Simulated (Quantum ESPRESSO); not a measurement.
Runs of Quantum ESPRESSO 7.5 on CSiFClBrH3. The cell holds a molecule in a box, 8 atoms: a = 13.000 Å, b = 13.000 Å, c = 14.000 Å, α = 90.00°, β = 90.00°, γ = 90.00°. 

| task | level | potentials or basis | cutoff (eV) | smearing | boundary across the vacuum | form of the LDA correlation | assume isolated | mixing ndim | other keys | gap on the mesh (eV) | largest force (eV/Å) |
| --- | --- | --- | --- | --- | --- | --- | --- | --- | --- | --- | --- |
| real-space fields | LDA | JTH 2.0 LDA | 612 | fixed | mt | PW92 | mt | - | - | (b) | 0.50 |
| single point | BP86+D3 | PseudoDojo 0.4 SR PBE stringent | 1143 | fixed | none | - | - | - | - | 6.46 | 0.57 |
| real-space fields | PBE | PseudoDojo 0.4.1 SR PBE standard | 1143 | fermi-dirac 0.05 eV | none | - | - | - | - | (c) | 0.54 |
| real-space fields | PBEsol+D3(BJ) | JTH 2.0 PBE | 612 | fixed | mt | - | mt | 12 | mixing_ndim = 12 | (a) | 0.29 |

Alike in all rows: no spin polarisation; cell as given; k mesh 1 × 1 × 1.

Problem. Estimate the missing entries.

Solution. (a) 6.34; (b) 6.31; (c) 6.33.

Caveats: this is a molecule in a periodic box, so the gap is that between its Kohn-Sham HOMO and LUMO and the box isn't a crystal; the potentials were made for another functional, which shifts forces and pressure (some runs).

A k mesh can miss the band edges, and the runs leave out spin-orbit coupling on Br.

A gap of «none» marks a metal or a gap under the smearing width.

The runs don't all hold the same shells in valence.

Time and hardware: 4 timed runs behind this (inputs of 8 atoms) took 5 to 7.2 min of wall time each, on one thread of Intel Xeon at 2.5 GHz (Skylake/Cascade Lake). Of these: BP86+D3 single point, 5 min. The hosts were shared with other jobs, which can slow a run.
